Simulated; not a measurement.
# TlBr3: structure types compared, part 3 of 4

Which of 2 starting structures gives the lowest energy for TlBr3? Each is relaxed alike.

DFT PBE, scalar-relativistic, plane waves, PAW. Earlier steps stand in the parts before.

### 6 A first look at the start (candidate B)

Contents of input.yaml:

```yaml
crystal:
  lattice:
    - [7.2695353382, 0.0, 0.0]
    - [0.0, 7.2695353382, 0.0]
    - [0.0, 0.0, 7.2695353382]
  atoms:
    - { symbol: Tl, position: [0.0, 0.0, 0.0] }
    - { symbol: Tl, position: [0.5, 0.5, 0.5] }
    - { symbol: Br, position: [0.0, 0.5, 0.25] }
    - { symbol: Br, position: [0.0, 0.5, 0.75] }
    - { symbol: Br, position: [0.25, 0.0, 0.5] }
    - { symbol: Br, position: [0.75, 0.0, 0.5] }
    - { symbol: Br, position: [0.5, 0.75, 0.0] }
    - { symbol: Br, position: [0.5, 0.25, 0.0] }
basis:
  ecutwfc: 420
kpoints:
  mp_grid: { grid: [4, 4, 4] }
hamiltonian:
  xc: pbe
scf:
  occupations: { method: gaussian, width: 0.1 }
  lower_state_search: "off"
output:
  forces: true
  stress: true
  eigenvalues: true
```

The run is started by

```sh
$ dft run input.yaml --threads 1 --pin off --max-ram 2560MiB --backend cpu --events-out ev --progress --plain --runs-dir out
```

The program printed (excerpt; [...] marks lines left out):

```text
[...]
SCF converged after 9 iterations
Free energy (F): -39586.965019 eV
[...]
E sigma→0 (E₀):  -39586.904360 eV
Entropy (-TS):   -0.121318 eV (-15.165 meV/atom)
Fermi energy:    -0.394778 eV
[...]
--- Forces (eV/Å), atoms counted from 1 ---
  atom   1  Tl     0.00000000     0.00000000     0.00000000
  atom   2  Tl     0.00000000    -0.00000000     0.00000000
  atom   3  Br    -0.00000000     0.00000000    -0.00000000
[...]
  atom   5  Br     0.00000000     0.00000000     0.00000000
  atom   6  Br     0.00000000    -0.00000000     0.00000000
  atom   7  Br    -0.00000000     0.00000000     0.00000000
  atom   8  Br     0.00000000     0.00000000     0.00000000
[...]
--- Stress (GPa, compression-positive) ---
       -2.764787       0.000000       0.000000
        0.000000      -2.764787       0.000000
        0.000000       0.000000      -2.764787
  P = ⅓ Tr σ = -2.7648 GPa (-27.648 kbar)
--- Band table (eV; the first three rows and the last of 10) ---
[...]
```

Run time: 2.7 s. Hardware: 1 thread of AMD EPYC 9R45 (Zen 5), shared host; peak memory 0.61 GiB.

Read-out: pressure -2.8 GPa, largest force 0.00 eV/Å, gap on this mesh none (metal). The gap decides the next run's mesh: 6×6×6 points.

### 7 Full relaxation (candidate B)

Edit input.yaml of step 6 so:

```diff
@@ -17,3 +17,3 @@
 kpoints:
-  mp_grid: { grid: [4, 4, 4] }
+  mp_grid: { grid: [6, 6, 6] }
 hamiltonian:
@@ -22,3 +22,2 @@
   occupations: { method: gaussian, width: 0.1 }
-  lower_state_search: "off"
 output:
@@ -27 +26,6 @@
   eigenvalues: true
+relax:
+  adjacent_minimum: "off"
+  f_tol: 0.01
+  max_steps: 80
+  cell: { stress_tol: 0.05 }
```

The run is started by

```sh
$ dft run input.yaml --threads 1 --pin off --max-ram 2560MiB --backend cpu --events-out ev --progress --plain --runs-dir out
```

The program printed:

```text
Warning: RAYON_NUM_THREADS=1 ignored (pool sized by the plan → 1); use --threads N
[... 9 set-up lines as earlier in the session ...]
Crystal: 8 atoms, lattice volume = 384.167 Å³
Basis set: ecut = 420 eV, 7497 PW (Γ), exchange–correlation on 100×100×100 points (8 copies of the dense FFT grid, shifted against one another)
Bands: 42, of which v1, the nominal top of the filled ones, is band 34 counted from 1 (33 counted from 0)
Symmetry: 48 space group operations
Space group: Pm-3n (ITA 223), of the structure as read, at distance tolerance 7.3e-5 Å
k-points: 20 of 216
[... 8 set-up lines as earlier in the session ...]
SCF iter   1: F=—  HF=-39587.072061 eV  |F-HF|=—  |Δ(HF+E_count)|=         —  Δρ=3.22e-3  dr2=8.72e-2  ethr=1.77e-3  ⟨swp⟩=8.7  Hψ=3343  notcnv=0  defer=14
preconditioner: auto → Resta (q_TF=auto, 2.044 Å⁻¹)  ε∞=3.9  [insulator: Δε(μ)=0.341 eV  Ē_g=9.224 eV  σ=0.100 eV  W_gap=0.54  n_scr=56 (ndim 8)  ℏωp=15.6 eV  f_vac=0.001  D(μ)=21.53/eV (n_scr^D=202)  ε∞_Penn≈3.9]
SCF iter   2: F=—  HF=-39587.045955 eV  |F-HF|=—  |Δ(HF+E_count)|=   2.61e-2  Δρ=1.22e-3  dr2=2.76e-2  ethr=1.28e-4  ⟨swp⟩=2.0  Hψ=1431  notcnv=0  defer=16
SCF iter   3: F=—  HF=-39587.036424 eV  |F-HF|=—  |Δ(HF+E_count)|=   9.53e-3  Δρ=4.81e-4  dr2=3.44e-3  ethr=4.06e-5  ⟨swp⟩=2.1  Hψ=1113  notcnv=0  defer=16
SCF iter   4: F=—  HF=-39587.035520 eV  |F-HF|=—  |Δ(HF+E_count)|=   9.04e-4  Δρ=1.33e-4  dr2=1.24e-4  ethr=5.05e-6  ⟨swp⟩=2.5  Hψ=1355  notcnv=0  defer=16
SCF iter   5: F=—  HF=-39587.035568 eV  |F-HF|=—  |Δ(HF+E_count)|=   4.78e-5  Δρ=3.12e-5  dr2=4.75e-6  ethr=1.83e-7  ⟨swp⟩=2.8  Hψ=1605  notcnv=0  defer=25
SCF iter   6: F=—  HF=-39587.035223 eV  |F-HF|=—  |Δ(HF+E_count)|=   3.45e-4  Δρ=5.70e-6  dr2=1.41e-7  ethr=6.99e-9  ⟨swp⟩=2.0  Hψ=1435  notcnv=0  defer=25
SCF iter   7: F=-39587.035223 eV  HF=-39587.035223 eV  |F-HF|=6.51e-9  |Δ(HF+E_count)|=   3.18e-7  Δρ=8.66e-7  dr2=3.86e-9  ethr=1.47e-10  ⟨swp⟩=9.0  Hψ=3681  notcnv=0
SCF 1 converged in 7 iterations: F = -39587.035223 eV  dr2 = 3.86e-9
relax step   1: F+E_penalty+E_count = -39587.03522304 eV  Δ(F+E_penalty+E_count) = +0.000e0 eV  max|allowed force component| = 1.532e-17 eV/Å  Δτ_max = 0.0000 Å  P = -2.775 GPa  Ω = 384.167 Å³  (7 SCF iters, dr2 threshold 1.00e-7 eV, accepted)
Crystal: 8 atoms, lattice volume = 350.649 Å³
Basis set: ecut = 420 eV, 6859 PW (Γ), exchange–correlation on 100×100×100 points (8 copies of the dense FFT grid, shifted against one another)
[... 2 set-up lines as earlier in the session ...]
iter 1 solved again at ethr=1.35e-4 eV; its pass at ethr=3.10e-3 eV (dr2=9.18e-2 eV) is discarded
SCF iter   1: F=—  HF=-39587.673071 eV  |F-HF|=—  |Δ(HF+E_count)|=         —  Δρ=3.38e-3  dr2=8.95e-2  ethr=1.35e-4  ⟨swp⟩=1.0  Hψ=4248  notcnv=0
preconditioner: auto → Kerker (q_TF=auto, 2.076 Å⁻¹)  [metal: Δε(μ)=0.021 eV  Ē_g=9.405 eV  σ=0.100 eV  W_gap=0.12  n_scr=56 (ndim 8)  ℏωp=16.4 eV  f_vac=0.000  D(μ)=20.14/eV (n_scr^D=202)]
SCF iter   2: F=—  HF=-39587.653648 eV  |F-HF|=—  |Δ(HF+E_count)|=   1.94e-2  Δρ=1.71e-3  dr2=3.90e-2  ethr=1.32e-4  ⟨swp⟩=1.0  Hψ=840  notcnv=0
SCF iter   3: F=—  HF=-39587.638223 eV  |F-HF|=—  |Δ(HF+E_count)|=   1.54e-2  Δρ=6.54e-4  dr2=6.62e-3  ethr=5.73e-5  ⟨swp⟩=2.5  Hψ=1404  notcnv=0
SCF iter   4: F=—  HF=-39587.635079 eV  |F-HF|=—  |Δ(HF+E_count)|=   3.14e-3  Δρ=2.47e-4  dr2=5.40e-4  ethr=9.73e-6  ⟨swp⟩=1.9  Hψ=1139  notcnv=0
SCF iter   5: F=—  HF=-39587.634732 eV  |F-HF|=—  |Δ(HF+E_count)|=   3.47e-4  Δρ=8.83e-5  dr2=4.66e-5  ethr=7.94e-7  ⟨swp⟩=2.1  Hψ=1284  notcnv=0
SCF iter   6: F=—  HF=-39587.634774 eV  |F-HF|=—  |Δ(HF+E_count)|=   4.17e-5  Δρ=2.73e-5  dr2=3.53e-6  ethr=6.86e-8  ⟨swp⟩=2.0  Hψ=1376  notcnv=0
SCF iter   7: F=-39587.634780 eV  HF=-39587.634780 eV  |F-HF|=6.68e-7  |Δ(HF+E_count)|=   5.97e-6  Δρ=9.99e-6  dr2=4.37e-7  ethr=1.18e-9  ⟨swp⟩=9.8  Hψ=4372  notcnv=0
SCF 2 converged in 7 iterations: F = -39587.634780 eV  dr2 = 4.37e-7
relax step   2: F+E_penalty+E_count = -39587.63478044 eV  Δ(F+E_penalty+E_count) = -5.996e-1 eV  max|allowed force component| = 4.358e-17 eV/Å  Δτ_max = 0.0000 Å  P = -2.915 GPa  Ω = 350.649 Å³  energy of the carried Pulay correction = +2.306e-3 eV  (7 SCF iters, dr2 threshold 8.00e-7 eV, accepted)
Crystal: 8 atoms, lattice volume = 300.394 Å³
Basis set: ecut = 420 eV, 5887 PW (Γ), exchange–correlation on 100×100×100 points (8 copies of the dense FFT grid, shifted against one another)
iter 1 solved again at ethr=3.79e-4 eV; its pass at ethr=3.10e-3 eV (dr2=2.58e-1 eV) is discarded
SCF iter   1: F=—  HF=-39588.649196 eV  |F-HF|=—  |Δ(HF+E_count)|=         —  Δρ=6.20e-3  dr2=2.56e-1  ethr=3.79e-4  ⟨swp⟩=1.9  Hψ=5020  notcnv=0
preconditioner: auto → Kerker (q_TF=auto, 2.130 Å⁻¹)  [metal: Δε(μ)=0.013 eV  Ē_g=9.744 eV  σ=0.100 eV  W_gap=0.07  n_scr=56 (ndim 8)  ℏωp=17.7 eV  f_vac=0.000  D(μ)=16.07/eV (n_scr^D=146)]
SCF iter   2: F=—  HF=-39588.592681 eV  |F-HF|=—  |Δ(HF+E_count)|=   5.65e-2  Δρ=3.26e-3  dr2=1.14e-1  ethr=3.77e-4  ⟨swp⟩=1.0  Hψ=840  notcnv=0
SCF iter   3: F=—  HF=-39588.547700 eV  |F-HF|=—  |Δ(HF+E_count)|=   4.50e-2  Δρ=1.21e-3  dr2=1.53e-2  ethr=1.67e-4  ⟨swp⟩=2.7  Hψ=1460  notcnv=0
SCF iter   4: F=—  HF=-39588.541156 eV  |F-HF|=—  |Δ(HF+E_count)|=   6.54e-3  Δρ=4.12e-4  dr2=9.30e-4  ethr=2.25e-5  ⟨swp⟩=2.3  Hψ=1387  notcnv=0
SCF iter   5: F=—  HF=-39588.541316 eV  |F-HF|=—  |Δ(HF+E_count)|=   1.61e-4  Δρ=1.45e-4  dr2=8.42e-5  ethr=1.37e-6  ⟨swp⟩=2.2  Hψ=1430  notcnv=0
SCF iter   6: F=—  HF=-39588.540972 eV  |F-HF|=—  |Δ(HF+E_count)|=   3.44e-4  Δρ=2.98e-5  dr2=3.17e-6  ethr=1.24e-7  ⟨swp⟩=2.5  Hψ=1535  notcnv=0
SCF iter   7: F=-39588.540978 eV  HF=-39588.540978 eV  |F-HF|=6.21e-8  |Δ(HF+E_count)|=   5.65e-6  Δρ=9.41e-6  dr2=2.09e-7  ethr=1.18e-9  ⟨swp⟩=9.8  Hψ=4275  notcnv=0
SCF 3 converged in 7 iterations: F = -39588.540978 eV  dr2 = 2.09e-7
relax step   3: F+E_penalty+E_count = -39588.54097779 eV  Δ(F+E_penalty+E_count) = -9.062e-1 eV  max|allowed force component| = 3.281e-17 eV/Å  Δτ_max = 0.0000 Å  P = -2.714 GPa  Ω = 300.394 Å³  energy of the carried Pulay correction = +6.549e-3 eV  (7 SCF iters, dr2 threshold 8.00e-7 eV, accepted)
[... 12 lines left out ...]
relax step   4: F+E_penalty+E_count = -39589.17155358 eV  Δ(F+E_penalty+E_count) = -6.306e-1 eV  max|allowed force component| = 7.739e-17 eV/Å  Δτ_max = 0.0000 Å  P = -1.454 GPa  Ω = 255.186 Å³  energy of the carried Pulay correction = +1.152e-2 eV  (7 SCF iters, dr2 threshold 8.00e-7 eV, accepted)
[... 11 lines left out ...]
relax step   5: F+E_penalty+E_count = -39589.19456880 eV  Δ(F+E_penalty+E_count) = -2.302e-2 eV  max|allowed force component| = 1.215e-16 eV/Å  Δτ_max = 0.0000 Å  P = +1.940 GPa  Ω = 217.614 Å³  energy of the carried Pulay correction = +1.693e-2 eV  (6 SCF iters, dr2 threshold 8.00e-7 eV, accepted)
[... 11 lines left out ...]
relax step   6: F+E_penalty+E_count = -39589.27716907 eV  Δ(F+E_penalty+E_count) = -8.260e-2 eV  max|allowed force component| = 7.273e-17 eV/Å  Δτ_max = 0.0000 Å  P = -0.333 GPa  Ω = 237.610 Å³  energy of the carried Pulay correction = +1.387e-2 eV  (6 SCF iters, dr2 threshold 8.00e-7 eV, accepted)
[... 12 lines left out ...]
relax step   7: F+E_penalty+E_count = -39589.28168963 eV  Δ(F+E_penalty+E_count) = -4.521e-3 eV  max|allowed force component| = 8.343e-17 eV/Å  Δτ_max = 0.0000 Å  P = -0.030 GPa  Ω = 234.116 Å³  energy of the carried Pulay correction = +1.438e-2 eV  (6 SCF iters, dr2 threshold 2.77e-7 eV, accepted)
[... 11 lines left out ...]
relax step   8: F+E_penalty+E_count = -39589.27503387 eV  Δ(F+E_penalty+E_count) = +6.656e-3 eV  max|allowed force component| = 1.065e-16 eV/Å  Δτ_max = 0.0000 Å  P = -0.051 GPa  Ω = 234.116 Å³  stress off target by 5.15e-2 GPa  SCF on the basis re-selected at this cell (its energy is not comparable with the rows above)  (6 SCF iters)
[... 13 lines left out ...]
relax step   9: F+E_penalty+E_count = -39589.27518637 eV  Δ(F+E_penalty+E_count) = -1.525e-4 eV  max|allowed force component| = 1.313e-16 eV/Å  Δτ_max = 0.0000 Å  P = -0.003 GPa  Ω = 233.583 Å³  energy of the carried Pulay correction = +6.235e-5 eV  (6 SCF iters, dr2 threshold 6.62e-9 eV, accepted)
iter 1 solved again at ethr=1.38e-7 eV; its pass at ethr=3.10e-3 eV (dr2=9.41e-5 eV) is discarded
SCF iter   1: F=—  HF=-39589.275186 eV  |F-HF|=—  |Δ(HF+E_count)|=         —  Δρ=2.46e-6  dr2=2.78e-9  ethr=1.38e-7  ⟨swp⟩=5.4  Hψ=7104  notcnv=0
eigensolver tolerance schedule: the retry pair's looser diagonalisation over-reported the residual by 33857.47 of it (diagonalisation noise at an unbounded share of the residual, at the tolerance the schedule requests for it); recorded, not acted on — ethr = c·dr2/N_el stays at c = 1.0e-1
preconditioner: auto → Kerker (q_TF=auto, 2.221 Å⁻¹)  [metal: Δε(μ)=0.041 eV  Ē_g=10.300 eV  σ=0.100 eV  W_gap=0.23  n_scr=32 (ndim 8)  ℏωp=20.0 eV  f_vac=0.000  D(μ)=10.75/eV (n_scr^D=92)]
SCF iter   2: F=—  HF=-39589.275120 eV  |F-HF|=—  |Δ(HF+E_count)|=   6.62e-5  Δρ=1.32e-6  dr2=8.38e-10  ethr=4.09e-12  ⟨swp⟩=4.0  Hψ=2554  notcnv=0
iter 3 did not close the SCF: its close was put off for the readings that it lacked (scf_convergence_deferred on its scf_iter line)
SCF iter   3: F=-39589.275120 eV  HF=-39589.275120 eV  |F-HF|=7.28e-11  |Δ(HF+E_count)|=   1.33e-9  Δρ=2.77e-7  dr2=6.10e-11  ethr=1.23e-12  ⟨swp⟩=2.1  Hψ=1389  notcnv=0
iter 4 did not close the SCF: its close was put off for the readings that it lacked (scf_convergence_deferred on its scf_iter line)
SCF iter   4: F=-39589.275120 eV  HF=-39589.275120 eV  |F-HF|=2.18e-11  |Δ(HF+E_count)|=  5.82e-11  Δρ=1.04e-7  dr2=1.31e-11  ethr=1.00e-12  ⟨swp⟩=1.0  Hψ=840  notcnv=0
iter 5 did not close the SCF: its close was put off for the readings that it lacked (scf_convergence_deferred on its scf_iter line)
SCF iter   5: F=-39589.275120 eV  HF=-39589.275120 eV  |F-HF|=0.00e0  |Δ(HF+E_count)|=    0.00e0  Δρ=1.85e-8  dr2=1.05e-12  ethr=1.00e-12  ⟨swp⟩=1.0  Hψ=840  notcnv=0
iter 6 did not close the SCF: its close was put off for the readings that it lacked (scf_convergence_deferred on its scf_iter line)
SCF iter   6: F=-39589.275120 eV  HF=-39589.275120 eV  |F-HF|=0.00e0  |Δ(HF+E_count)|=  2.18e-11  Δρ=6.68e-9  dr2=1.01e-13  ethr=1.00e-12  ⟨swp⟩=1.0  Hψ=840  notcnv=0
SCF iter   7: F=-39589.275120 eV  HF=-39589.275120 eV  |F-HF|=7.28e-12  |Δ(HF+E_count)|=  7.28e-12  Δρ=1.10e-9  dr2=4.01e-15  ethr=1.00e-12  ⟨swp⟩=2.2  Hψ=2053  notcnv=0
SCF 10 converged in 7 iterations: F = -39589.275120 eV  dr2 = 4.01e-15
relax step  10: F+E_penalty+E_count = -39589.27511988 eV  Δ(F+E_penalty+E_count) = +6.649e-5 eV  max|allowed force component| = 1.007e-16 eV/Å  Δτ_max = 0.0000 Å  P = -0.002 GPa  Ω = 233.583 Å³  stress off target by 2.47e-3 GPa  SCF on the basis re-selected at this cell (its energy is not comparable with the rows above)  (7 SCF iters)
basis re-selected at this cell: Δ(F+E_penalty+E_count) = +6.649e-5 eV, ΔP = +0.000 GPa vs the last step (what re-selecting the basis moved, of the pressure what is left beyond the Pulay correction that the steps carried, after the strain that the cell walked since its last selection, with what the two solves' SCF thresholds leave and, on support functions, any second-order correction that the steps lacked; it is no measure of the basis error at this ecutwfc). This SCF's stress stands 2.47e-3 GPa from its target on what of the cell is left free (relax.cell.stress_tol is 5.00e-2 GPa) and its largest allowed force component is 1.01e-16 eV/Å (relax.f_tol is 1.00e-2 eV/Å): within both
SCF converged after 7 iterations
Free energy (F): -39589.275120 eV
Harris-Foulkes:  -39589.275120 eV  (|F-HF|=7.28e-12)
Internal energy: -39589.221363 eV  (E = F + TS)
E sigma→0 (E₀):  -39589.248242 eV
Entropy (-TS):   -0.053757 eV (-6.720 meV/atom)
Fermi energy:    3.978865 eV
--- Per-component energies (eV) ---
  E_band       = -134.134382
  E_kinetic    = 1454.157180
  E_local      = -3209.603115  (includes V_loc(G=0)·N_el)
  E_nonlocal   = 1056.691082
  E_hartree    = 1035.566885
  E_xc         = -2039.605520
  E_vxc        = -894.032485  (∫ρ·V_xc dr)
  E_paw        = -33807.043816  (= ΣΔE_a)
  E_vpaw       = -612.480873  (= ΣTr[D̂ρ^β])
  E_aug_tail   = 0.000061  (compensation charges beyond the density's cutoff)
  E_ewald      = -4079.384119
  E_smearing   = -0.053757  (= −TS)
  E_closure    = 0.000000  (closes the sum)
  Σ components = -39589.275120   (vs F -39589.275120, Δ=0.00e0)
--- Forces (eV/Å), atoms counted from 1 ---
  atom   1  Tl     0.00000000     0.00000000    -0.00000000
  atom   2  Tl    -0.00000000     0.00000000    -0.00000000
  atom   3  Br     0.00000000    -0.00000000     0.00000000
  atom   4  Br    -0.00000000     0.00000000    -0.00000000
  atom   5  Br     0.00000000     0.00000000    -0.00000000
  atom   6  Br    -0.00000000    -0.00000000     0.00000000
  atom   7  Br     0.00000000     0.00000000    -0.00000000
  atom   8  Br    -0.00000000    -0.00000000     0.00000000
  max |Σ_I F_I| component: 3.63e-17 eV/Å
--- Stress (GPa, compression-positive) ---
       -0.002465       0.000000       0.000000
        0.000000      -0.002465       0.000000
        0.000000       0.000000      -0.002465
  P = ⅓ Tr σ = -0.0025 GPa (-0.025 kbar)
--- Band table (eV; the first three rows and the last of 20) ---
  k-point 0: bands = ["-10.2408", "-9.6756", "-9.6756", "-8.8904", "-8.8904", "-8.8904", "-5.3262", "-5.3262", "-5.3176", "-5.3176", "-5.3176", "-5.2988", "-5.2988", "-5.2988", "-5.2606", "-5.2606", "-0.4852", "0.4600", "0.4600", "0.9593", "1.1318", "1.1318", "1.1318", "2.5881", "2.9501", "2.9501", "2.9501", "3.0095", "3.0095", "3.0095", "3.6892", "3.6892", "3.6892", "5.2486", "5.2486", "5.2486", "9.3885", "9.3885", "9.3885", "9.4379", "9.4379", "9.4379"]
  k-point 1: bands = ["-10.1991", "-9.7078", "-9.6364", "-8.9612", "-8.8918", "-8.8918", "-5.3241", "-5.3226", "-5.3163", "-5.3141", "-5.3141", "-5.3000", "-5.2961", "-5.2961", "-5.2682", "-5.2656", "-0.4960", "0.3900", "0.6064", "0.8098", "1.1478", "1.1478", "1.3317", "2.6255", "2.6255", "2.6258", "2.9924", "3.2815", "3.3615", "3.3615", "3.6059", "3.6059", "3.6308", "4.8253", "5.2527", "5.2527", "8.9599", "9.5022", "9.5022", "9.5582", "9.5658", "9.5658"]
  k-point 2: bands = ["-10.0865", "-9.8006", "-9.5225", "-9.1381", "-8.8945", "-8.8945", "-5.3184", "-5.3145", "-5.3127", "-5.3111", "-5.3111", "-5.3033", "-5.2865", "-5.2865", "-5.2836", "-5.2778", "-0.4720", "0.0378", "0.8378", "0.9636", "1.1749", "1.1749", "1.7052", "2.4084", "2.4084", "2.9540", "3.1125", "3.3603", "3.4103", "3.4103", "3.4791", "3.6729", "3.6729", "4.0555", "5.2582", "5.2582", "8.4899", "9.4682", "9.7418", "9.7418", "9.8595", "9.8595"]
  k-point 19: bands = ["-9.4228", "-9.4228", "-9.4228", "-9.4228", "-9.4228", "-9.4228", "-5.3192", "-5.3192", "-5.3192", "-5.3192", "-5.2851", "-5.2851", "-5.2851", "-5.2851", "-5.2851", "-5.2851", "-0.7493", "-0.7493", "1.9876", "1.9876", "1.9876", "1.9876", "1.9876", "1.9876", "3.2208", "3.2208", "3.2208", "3.2208", "3.2208", "3.2208", "3.4819", "3.4819", "3.4819", "3.4819", "4.0500", "4.0500", "9.2569", "9.2569", "9.2569", "9.2569", "9.2569", "9.2569"]
--- Relaxed structure (8 steps of the walk, 8 accepted, 2 SCFs on fresh bases) ---
  F+E_penalty+E_count = -39589.27511988 eV   max|allowed force component| = 1.007e-16 eV/Å   (the final SCF, on the basis selected at the relaxed cell)
  cell:  # Å, volume = 233.5833 Å³
    - [6.158580189767742, 6.891218082260578e-34, -8.843228327978058e-33]
    - [6.891218082260578e-34, 6.158580189767742, -1.2839532962581571e-33]
    - [-6.788903053965006e-33, -1.2839532962581571e-33, 6.158580189767742]
  atoms:
    - { symbol: Tl, position: [3.323719251041503e-34, -1.5559990811343103e-34, 2.4906334190471877e-35] }
    - { symbol: Tl, position: [0.49999999999999994, 0.49999999999999994, 0.49999999999999994] }
    - { symbol: Br, position: [-2.4992574959829464e-34, 0.49999999999999994, 0.24999999999999997] }
    - { symbol: Br, position: [-2.1460153046942583e-34, 0.49999999999999994, 0.75] }
    - { symbol: Br, position: [0.24999999999999997, 2.3366936457438892e-35, 0.49999999999999994] }
    - { symbol: Br, position: [0.75, -4.049392204800942e-34, 0.49999999999999994] }
    - { symbol: Br, position: [0.49999999999999994, 0.75, 4.753591206990347e-35] }
    - { symbol: Br, position: [0.49999999999999994, 0.24999999999999997, -4.346534775622505e-36] }
```

Run time: 49 s. Hardware: 1 thread of AMD EPYC 9R45 (Zen 5), shared host; peak memory 0.7 GiB.

Relaxation path:

```csv
step,energy from step 1 (eV/cell),largest force component (eV/Å),pressure (GPa),volume (Å³)
1,0.0000,0.0000,-2.77,384.17
2,-0.5996,0.0000,-2.92,350.65
3,-1.5058,0.0000,-2.71,300.39
4,-2.1363,0.0000,-1.45,255.19
5,-2.1593,0.0000,1.94,217.61
6,-2.2419,0.0000,-0.33,237.61
7,-2.2465,0.0000,-0.03,234.12
8,-2.2398,0.0000,-0.05,234.12
9,-2.2400,0.0000,0.00,233.58
10,-2.2399,0.0000,0.00,233.58
```

Step 1 is the start. Steps 8, 10 each repeat the geometry before them on a plane-wave basis chosen anew, so the energy can jump there without any move.

|  | before | after | change |
| --- | --- | --- | --- |
| a (Å) | 7.270 | 6.159 | -15.3 % |
| b (Å) | 7.270 | 6.159 | -15.3 % |
| c (Å) | 7.270 | 6.159 | -15.3 % |
| volume (Å³/atom) | 48.02 | 29.20 | -39.2 % |
| shortest distance (Å) | 3.635 | 3.079 | -15.3 % |
| space group (0.01 Å) | Pm-3n | Pm-3n | same |

Forces and stress were held to the start's 48 operations: a distortion of lower symmetry was not tested.

### 8 Relaxation repeated from the new cell (candidate B)

Edit input.yaml of step 7 so:

```diff
@@ -2,5 +2,5 @@
   lattice:
-    - [7.2695353382, 0.0, 0.0]
-    - [0.0, 7.2695353382, 0.0]
-    - [0.0, 0.0, 7.2695353382]
+    - [6.1585801898, 0.0, 0.0]
+    - [0.0, 6.1585801898, 0.0]
+    - [0.0, 0.0, 6.1585801898]
   atoms:
```

The run is started by

```sh
$ dft run input.yaml --threads 1 --pin off --max-ram 2560MiB --backend cpu --events-out ev --progress --plain --runs-dir out
```

The program printed (excerpt; [...] marks lines left out):

```text
Warning: RAYON_NUM_THREADS=1 ignored (pool sized by the plan → 1); use --threads N
[...]
[... 4 set-up lines as earlier in the session ...]
[...]
Crystal: 8 atoms, lattice volume = 233.583 Å³
[...]
  cell:  # Å, volume = 233.5833 Å³
    - [6.1585801898, 0.0, 0.0]
    - [0.0, 6.1585801898, 0.0]
    - [0.0, 0.0, 6.1585801898]
  atoms:
    - { symbol: Tl, position: [0.0, 0.0, 0.0] }
    - { symbol: Tl, position: [0.5, 0.5, 0.5] }
    - { symbol: Br, position: [0.0, 0.5, 0.25] }
    - { symbol: Br, position: [0.0, 0.5, 0.75] }
    - { symbol: Br, position: [0.25, 0.0, 0.5] }
    - { symbol: Br, position: [0.75, 0.0, 0.5] }
    - { symbol: Br, position: [0.5, 0.75, 0.0] }
    - { symbol: Br, position: [0.5, 0.25, 0.0] }
```

Wall time 7.4 s (1 thread of AMD EPYC 9R45 (Zen 5), shared host); peak memory 0.56 GiB.

Step by step:

| step | energy from step 1 (eV/cell) | largest force component (eV/Å) | pressure (GPa) | volume (Å³) |
| --- | --- | --- | --- | --- |
| 1 | 0.0000 | 0.0000 | 0.00 | 233.58 |
| 2 | 0.0000 | 0.0000 | 0.00 | 233.58 |

Step 1 is the start. Step 2 repeats the geometry before it on a plane-wave basis chosen anew for that cell, so its energy need not be comparable with the rows above.

|  | before | after | change |
| --- | --- | --- | --- |
| a (Å) | 6.159 | 6.159 | 0.0 % |
| b (Å) | 6.159 | 6.159 | 0.0 % |
| c (Å) | 6.159 | 6.159 | 0.0 % |
| volume (Å³/atom) | 29.20 | 29.20 | 0.0 % |
| shortest distance (Å) | 3.079 | 3.079 | 0.0 % |
| space group (0.01 Å) | Pm-3n | Pm-3n | same |

The run keeps the 48 symmetry operations of the start, so it could not have lowered the symmetry.

(Part 3 of 4 ends here.)
